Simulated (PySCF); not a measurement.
# C₆H₁₁FS: a tour of settings, part 2 of 2

PySCF 2.14.0. Atoms count from 0. The steps go on from the part before.

## 6. J couplings: PBE0/pcSseg-0 in chloroform

The job: settings as JSON, then the geometry in Å.

```
{"job": {"kind": "j", "xc": "PBE0", "basis": "pcSseg-0", "solvent": "chloroform", "scf": {"guess": "huckel", "aux": "def2-universal-jkfit"}}, "charge": 0, "multiplicity": 1}
C      1.580060    -0.789107    -1.210201
C      1.239691     0.522494    -0.512612
C      0.072896     0.375676     0.476255
C     -0.223105     1.696358     1.188876
F      0.458436    -0.541392     1.453975
C     -1.169234    -0.140082    -0.208251
C     -1.733257    -1.425013     0.269509
S     -1.846465     0.712227    -1.413160
H      1.801170    -1.561537    -0.476986
H      2.452858    -0.656436    -1.844247
H      0.751366    -1.121595    -1.832136
H      0.963420     1.278389    -1.247990
H      2.108031     0.876518     0.045902
H      0.676535     2.054338     1.683027
H     -0.998264     1.546613     1.937694
H     -0.561724     2.433596     0.467513
H     -0.984302    -2.212934     0.179018
H     -2.622687    -1.691604    -0.294319
H     -1.975230    -1.347260     1.330673
```

With the program's defaults for keys left out, this is: PBE0/pcSseg-0 indirect spin-spin coupling, non-relativistic, IEF-PCM chloroform.

Log:

```text
final grid: 149696 points
cycle   1  E = -719.9623475540  dE =  7.423e+00  |g| = 7.018e+00  |ddm| = 1.753e+01
cycle   2  E = -706.9038294364  dE =  1.306e+01  |g| = 7.116e+00  |ddm| = 6.576e+01
cycle   3  E = -729.5203989043  dE = -2.262e+01  |g| = 2.650e+00  |ddm| = 6.389e+01
cycle   4  E = -729.5879137873  dE = -6.751e-02  |g| = 2.732e+00  |ddm| = 8.021e+00
cycle   5  E = -731.4011567107  dE = -1.813e+00  |g| = 8.273e-01  |ddm| = 4.141e+00
cycle   6  E = -731.5280197739  dE = -1.269e-01  |g| = 3.337e-01  |ddm| = 1.276e+00
cycle   7  E = -731.5506965279  dE = -2.268e-02  |g| = 1.648e-01  |ddm| = 4.629e-01
cycle   8  E = -731.5551399581  dE = -4.443e-03  |g| = 7.064e-02  |ddm| = 1.531e-01
cycle   9  E = -731.5564375481  dE = -1.298e-03  |g| = 2.243e-02  |ddm| = 1.278e-01
cycle  10  E = -731.5565576593  dE = -1.201e-04  |g| = 5.081e-03  |ddm| = 3.115e-02
cycle  11  E = -731.5565642253  dE = -6.566e-06  |g| = 1.220e-03  |ddm| = 8.736e-03
cycle  12  E = -731.5565646052  dE = -3.799e-07  |g| = 3.435e-04  |ddm| = 2.167e-03
cycle  13  E = -731.5565646352  dE = -2.996e-08  |g| = 4.122e-05  |ddm| = 5.455e-04
cycle  14  E = -731.5565646357  dE = -5.207e-10  |g| = 1.197e-05  |ddm| = 9.784e-05
converged SCF energy = -731.5565646357

Indirect spin-spin couplings (Hz)
  i      j    bonds     total        FC       PSO       DSO        SD
  0 C    1 C    1     70.290    70.184    -0.123     0.228         -
  0 C    2 C    2     -4.705    -4.710    -0.065     0.069         -
  0 C    3 C    3      4.311     4.354     0.017    -0.060         -
  0 C    4 F    3      6.495     7.246    -0.865     0.103     0.011
  0 C    5 C    3      2.571     2.509    -0.010     0.072         -
  0 C    7 S    4      0.317     0.253     0.064    -0.001         -
  0 C    8 H    1    134.229   131.870     1.487     0.872         -
  0 C    9 H    1    137.674   135.350     1.539     0.786         -
  0 C   10 H    1    132.516   130.116     1.510     0.890         -
  0 C   11 H    2     -7.633    -7.724     0.150    -0.058         -
  0 C   12 H    2     -6.731    -6.811     0.155    -0.075         -
  0 C   13 H    4     -0.221    -0.126     0.111    -0.206         -
  0 C   14 H    4      1.737     1.909     0.149    -0.321         -
  0 C   16 H    5      0.174     0.008    -0.092     0.258         -
  0 C   18 H    5     -0.195    -0.103     0.095    -0.187         -
  1 C    2 C    1     78.777    79.355    -0.928     0.349         -
  1 C    3 C    2      0.539     0.602    -0.107     0.044         -
  1 C    4 F    2     52.254    51.842    -0.636     0.163     0.886
  1 C    5 C    2     -3.551    -3.402    -0.239     0.090         -
  1 C    6 C    3      0.743     0.763     0.012    -0.032         -
  1 C    7 S    3      2.409     2.670    -0.267     0.006         -
  1 C    8 H    2     -7.795    -7.899     0.111    -0.007         -
  1 C    9 H    2     -6.013    -6.120     0.165    -0.057         -
  1 C   10 H    2     -7.036    -7.132     0.093     0.004         -
  1 C   11 H    1    136.720   134.372     1.181     1.166         -
  1 C   12 H    1    139.951   137.578     1.234     1.139         -
  1 C   13 H    3      3.316     3.198    -0.043     0.161         -
  1 C   14 H    3      7.208     7.424     0.148    -0.364         -
  1 C   15 H    3      1.117     1.019    -0.040     0.138         -
  1 C   16 H    4     -1.897    -1.922     0.024     0.001         -
  1 C   17 H    4     -0.244    -0.105     0.125    -0.264         -
  1 C   18 H    4     -1.806    -1.675     0.131    -0.262         -
  2 C    3 C    1     81.747    82.282    -0.856     0.321         -
  2 C    4 F    1   -280.740  -334.909    29.838     1.331    23.000
  2 C    5 C    1     88.396    90.830    -2.838     0.404         -
  2 C    6 C    2      2.301     2.383    -0.137     0.055         -
  2 C    7 S    2     -1.343     0.224    -1.579     0.012         -
  2 C    8 H    3      2.845     2.739    -0.093     0.199         -
  2 C    9 H    3      9.901    10.048     0.123    -0.270         -
  2 C   10 H    3      2.143     2.052    -0.119     0.210         -
  2 C   11 H    2     -3.911    -4.223     0.000     0.312         -
  2 C   12 H    2     -8.294    -8.431    -0.113     0.250         -
  2 C   13 H    2     -8.065    -8.134    -0.109     0.179         -
  2 C   14 H    2     -8.400    -8.450    -0.137     0.187         -
  2 C   15 H    2     -3.929    -4.203     0.034     0.240         -
  2 C   16 H    3      1.860     1.806    -0.102     0.156         -
  2 C   17 H    3      5.025     5.207     0.108    -0.291         -
  2 C   18 H    3      1.934     1.884    -0.105     0.155         -
  3 C    4 F    2     55.644    56.413    -1.425     0.107     0.549
  3 C    5 C    2     -4.272    -4.140    -0.212     0.080         -
  3 C    6 C    3      0.931     0.919     0.044    -0.032         -
  3 C    7 S    3      2.937     3.133    -0.199     0.003         -
  3 C    8 H    4     -0.508    -0.371     0.113    -0.250         -
  3 C    9 H    4     -0.157    -0.028     0.142    -0.270         -
  3 C   10 H    4     -0.468    -0.349     0.122    -0.241         -
  3 C   11 H    3      1.379     1.267    -0.040     0.151         -
  3 C   12 H    3      3.061     2.954    -0.031     0.137         -
  3 C   13 H    1    140.430   138.208     1.303     0.919         -
  3 C   14 H    1    137.517   135.250     1.329     0.938         -
  3 C   15 H    1    136.759   134.558     1.252     0.949         -
  3 C   16 H    4     -1.990    -1.855     0.137    -0.272         -
  3 C   17 H    4     -0.339    -0.202     0.127    -0.264         -
  3 C   18 H    4     -2.163    -2.182    -0.016     0.035         -
  4 F    5 C    2     49.143    54.461    -5.513     0.269    -0.074
  4 F    6 C    3     13.865    15.402    -1.985     0.221     0.227
  4 F    7 S    3     -7.552    -5.185    -3.424    -0.081     1.139
  4 F    8 H    4      1.235     0.851    -0.979     1.454    -0.091
  4 F    9 H    4      0.340     1.062     0.423    -0.993    -0.153
  4 F   11 H    3     32.797    34.024     0.627    -1.621    -0.233
  4 F   12 H    3      6.845     5.024     1.852     0.426    -0.456
  4 F   13 H    3      5.748     4.350     1.525     0.247    -0.375
  4 F   14 H    3      9.487     8.231     1.372     0.360    -0.476
  4 F   15 H    3     43.312    44.657     0.583    -1.658    -0.269
  4 F   16 H    4      4.755     4.867    -1.373     1.246     0.015
  4 F   17 H    4     11.792    12.212     0.736    -1.175     0.019
  4 F   18 H    4      4.240     4.342    -1.275     1.169     0.003
  5 C    6 C    1     93.128    95.854    -3.020     0.293         -
  5 C    7 S    1    -44.042   -24.283   -19.815     0.056         -
  5 C   10 H    4      0.313    -0.343     0.093     0.564         -
  5 C   11 H    3      0.940     1.015    -0.310     0.235         -
  5 C   12 H    3      6.213     6.360     0.148    -0.295         -
  5 C   13 H    3      6.837     6.995     0.143    -0.301         -
  5 C   14 H    3      2.866     2.550     0.030     0.286         -
  5 C   15 H    3      1.241     1.275    -0.275     0.241         -
  5 C   16 H    2    -16.328   -16.290    -0.208     0.169         -
  5 C   17 H    2     -8.405    -7.673    -0.821     0.089         -
  5 C   18 H    2    -16.496   -16.449    -0.206     0.159         -
  6 C    7 S    2      0.691     2.660    -1.963    -0.005         -
  6 C    8 H    5      0.226     0.172    -0.040     0.094         -
  6 C    9 H    5      0.368     0.484     0.110    -0.226         -
  6 C   10 H    5      0.612     0.454    -0.052     0.211         -
  6 C   11 H    4     -0.326    -0.193     0.115    -0.248         -
  6 C   12 H    4      0.506     0.676     0.147    -0.316         -
  6 C   13 H    4      0.246     0.405     0.149    -0.308         -
  6 C   15 H    4     -0.193    -0.081     0.116    -0.228         -
  6 C   16 H    1    135.576   133.203     1.425     0.948         -
  6 C   17 H    1    144.972   142.821     1.268     0.883         -
  6 C   18 H    1    134.995   132.615     1.447     0.933         -
  7 S   10 H    5      0.269     0.082     0.121     0.066         -
  7 S   13 H    4      0.520     0.683    -0.080    -0.083         -
  7 S   16 H    3      3.644     4.185    -0.456    -0.084         -
  7 S   17 H    3      0.964     1.935    -0.995     0.025         -
  7 S   18 H    3      3.602     4.139    -0.452    -0.085         -
  8 H    9 H    2    -13.866   -12.688     0.984    -2.162         -
  8 H   10 H    2    -12.912   -11.928     0.874    -1.858         -
  8 H   11 H    3      7.839     9.253     1.011    -2.425         -
  8 H   12 H    3      2.110     2.238     0.014    -0.142         -
  8 H   13 H    5     -0.361     0.028     0.281    -0.670         -
  8 H   14 H    5     -0.709    -0.070     0.466    -1.104         -
  8 H   15 H    5     -0.628     0.015     0.538    -1.181         -
  8 H   16 H    6      1.041     0.003    -0.751     1.790         -
  8 H   17 H    6     -0.301     0.005     0.231    -0.538         -
  8 H   18 H    6     -0.244    -0.025     0.143    -0.363         -
  9 H   10 H    2    -13.840   -12.696     0.957    -2.101         -
  9 H   11 H    3      2.096     2.268     0.042    -0.214         -
  9 H   12 H    3      2.464     2.562    -0.035    -0.063         -
  9 H   13 H    5     -0.386     0.006     0.372    -0.764         -
  9 H   14 H    5     -0.349     0.372     0.592    -1.313         -
  9 H   15 H    5     -0.414     0.015     0.407    -0.837         -
  9 H   16 H    6     -0.267     0.034     0.235    -0.536         -
  9 H   17 H    6     -0.534     0.015     0.403    -0.951         -
  9 H   18 H    6     -0.658     0.015     0.513    -1.185         -
 10 H   11 H    3      2.879     2.805    -0.111     0.185         -
 10 H   12 H    3      7.621     9.053     1.006    -2.438         -
 10 H   13 H    5     -0.594     0.029     0.537    -1.160         -
 10 H   14 H    5     -0.699    -0.085     0.524    -1.138         -
 10 H   15 H    5     -0.336     0.015     0.305    -0.657         -
 10 H   16 H    6      1.105     0.095    -0.740     1.750         -
 10 H   17 H    6      0.173     0.018    -0.085     0.241         -
 10 H   18 H    6     -0.327     0.042     0.339    -0.708         -
 11 H   12 H    2    -13.302   -12.644     0.821    -1.479         -
 11 H   13 H    4     -0.232    -0.201     0.021    -0.052         -
 11 H   14 H    4     -0.636     0.090     0.617    -1.342         -
 11 H   15 H    4      1.260     0.233    -0.764     1.791         -
 11 H   16 H    5     -0.312     0.167     0.365    -0.844         -
 11 H   17 H    5     -0.575     0.073     0.409    -1.058         -
 11 H   18 H    5     -0.595     0.129     0.564    -1.288         -
 12 H   13 H    4      0.768    -0.263    -0.830     1.861         -
 12 H   14 H    4     -0.916    -0.195     0.585    -1.306         -
 12 H   15 H    4     -0.288    -0.164     0.103    -0.227         -
 12 H   16 H    5     -0.753    -0.245     0.375    -0.883         -
 12 H   17 H    5     -0.469     0.341     0.616    -1.426         -
 12 H   18 H    5     -0.795    -0.102     0.513    -1.206         -
 13 H   14 H    2    -13.162   -12.170     0.941    -1.934         -
 13 H   15 H    2    -13.469   -12.435     0.941    -1.975         -
 13 H   16 H    5     -0.999    -0.282     0.508    -1.225         -
 13 H   17 H    5     -0.512     0.288     0.590    -1.389         -
 13 H   18 H    5     -0.962    -0.496     0.313    -0.779         -
 14 H   15 H    2    -13.862   -12.912     0.908    -1.858         -
 14 H   16 H    5     -0.388     0.062     0.343    -0.793         -
 14 H   17 H    5     -0.304     0.018     0.248    -0.570         -
 14 H   18 H    5      0.845     0.080    -0.570     1.335         -
 15 H   16 H    5     -0.635     0.111     0.560    -1.306         -
 15 H   17 H    5     -0.511     0.108     0.382    -1.002         -
 15 H   18 H    5     -0.252     0.137     0.261    -0.650         -
 16 H   17 H    2    -12.830   -11.769     0.993    -2.054         -
 16 H   18 H    2    -20.356   -19.656     0.901    -1.600         -
 17 H   18 H    2    -12.958   -11.880     1.014    -2.091         -
```

Wall time 23 s (1 thread of Arm Neoverse V1, shared host); peak memory 0.83 GiB.

This basis has no tight s functions, so the Fermi-contact terms are rough.

Beyond four bonds or across contacts, the largest of 1 Hz or more: H10–H16 1.1 Hz, H8–H16 1.0 Hz.

A choice of the couplings up to four bonds, sorted by the number of bonds, with means over like pairs; isotopes 13C, 19F, 1H, 33S:

```
   pair  bonds  J (Hz)  Fermi contact (Hz)  dihedral (°)
  C2–F4      1  -280.7              -334.9             –
 C1–H12      1   140.0               137.6             –
 C6–H16      1   138.5               136.2             –
 C3–H13      1   138.2               136.0             –
 C1–H11      1   136.7               134.4             –
  C0–H8      1   134.8               132.4             –
  C5–C6      1    93.1                95.9             –
  C2–C5      1    88.4                90.8             –
  C2–C3      1    81.7                82.3             –
  C3–F4      2    55.6                56.4             –
  C1–F4      2    52.3                51.8             –
  F4–C5      2    49.1                54.5             –
H16–H17      2   -15.4               -14.4             –
 C5–H16      2   -13.7               -13.5             –
  H8–H9      2   -13.5               -12.4             –
H13–H14      2   -13.5               -12.5             –
H11–H12      2   -13.3               -12.6             –
 C2–H12      2    -8.3                -8.4             –
 F4–H11      3    32.8                34.0          -177
 F4–H13      3    19.5                19.1             –
  F4–C6      3    13.9                15.4             1
  F4–S7      3    -7.6                -5.2          -179
 F4–H12      3     6.8                 5.0           -60
  C0–F4      3     6.5                 7.2            61
 C5–H12      3     6.2                 6.4          -179
  C2–H8      3     5.0                 4.9             –
  C0–C3      3     4.3                 4.4           178
 F4–H16      4     6.9                 7.1             –
 C3–H16      4    -1.5                -1.4             –
 C1–H16      4    -1.3                -1.2             –
```

Means hide unlike values in this fixed geometry: C5–H16 from -16.5 to -8.4 Hz; F4–H13 from 5.7 to 43.3 Hz; C2–H8 from 2.1 to 9.9 Hz. They hold only if the pairs exchange fast.

The spin-dipole term was solved for some atoms only; pairs without it lack that part.

The response was solved for the nuclei of C, F, H alone, so couplings that need other nuclei can be missing.

Quadrupole couplings from the field gradients of the same density:

```
atom  isotope  eQq/h (MHz)     η
  S7      33S         45.3  0.10
```

Shifts (PBE0/pcSseg-1, unscaled) and these couplings together give the proton spectrum at 300 MHz below.

1H NMR δ 3.29 (d, J = 6.9 Hz, 3H), 2.34 (ddq, J = 32.8, 13.3, 4.3 Hz, 1H), 1.88 (ddq, J = 13.3, 6.8, 4.1 Hz, 1H), 1.73 (d, J = 19.5 Hz, 3H), 1.01 (t, J = 4.2 Hz, 3H).

## 7. What came out

This closing draws on all 2 parts.

| quantity | value |
| --- | --- |
| 13C shifts against TMS (PBE0/pcSseg-1) | 286.9, 112.7, 44.8, 43.3, 34.9, 9.4 ppm |
| 1H shifts against TMS (PBE0/pcSseg-1, means over atoms taken as alike) | 3.29, 2.34, 1.88, 1.73, 1.01 ppm |
| 19F shifts against CFCl3 (PBE0/pcSseg-1) | -183.3 ppm |
| 33S shifts against CS2 (PBE0/pcSseg-1) | 924 ppm |
| potential on the surface of density 0.002 e/bohr³, 1st and 99th percentile | -0.96 V and 0.84 V |
| lowest singlet (PBE0/def2-SVPD) | 2.57 eV (482 nm), f = 0.000 |
| brightest single state of those computed | state 2, 5.48 eV, f = 0.169 |
| lowest triplet | 2.10 eV |
| largest coupling of the table (PBE0/pcSseg-0) | 1J(C,F) C2–F4, -280.7 Hz |
| property runs in this session | 5, of which 2 failed and 0 gave unsound results |

What this shows: Single values in the summary come from the first sound run of each kind (PBE0/pcSseg-1; PBE0/def2-SVPD; PBE0/pcSseg-0), which need not be the best level. The most deshielded carbon is C5 (thiocarbonyl carbon), at 286.9 ppm: the small n→π* gap of C=S deshields it strongly. At PBE0/pcSseg-1: The widest tensor belongs to S7: span 2220 ppm, with a paramagnetic part of -1479 ppm. By nearest atom (PBE0/pcSseg-1), the HOMO sits on S7 79 % and the LUMO on C5 43 %; S7 37 %. The lowest singlet, at 2.57 eV, is HOMO→LUMO 1.00 and is dark; of the 6 states computed, the strongest absorption comes from state 2 at 5.48 eV. The lowest triplet lies 0.47 eV below the lowest singlet (triplets in Tamm-Dancoff, singlets in full TDDFT). Of the pairs tabulated at PBE0/pcSseg-0, C2–F4 couples most strongly (-280.7 Hz; Fermi contact -334.9 Hz). Couplings across rotatable bonds belong to this one conformer; where others are populated, the observed values are averages. Couplings from bases without tight functions are rough.
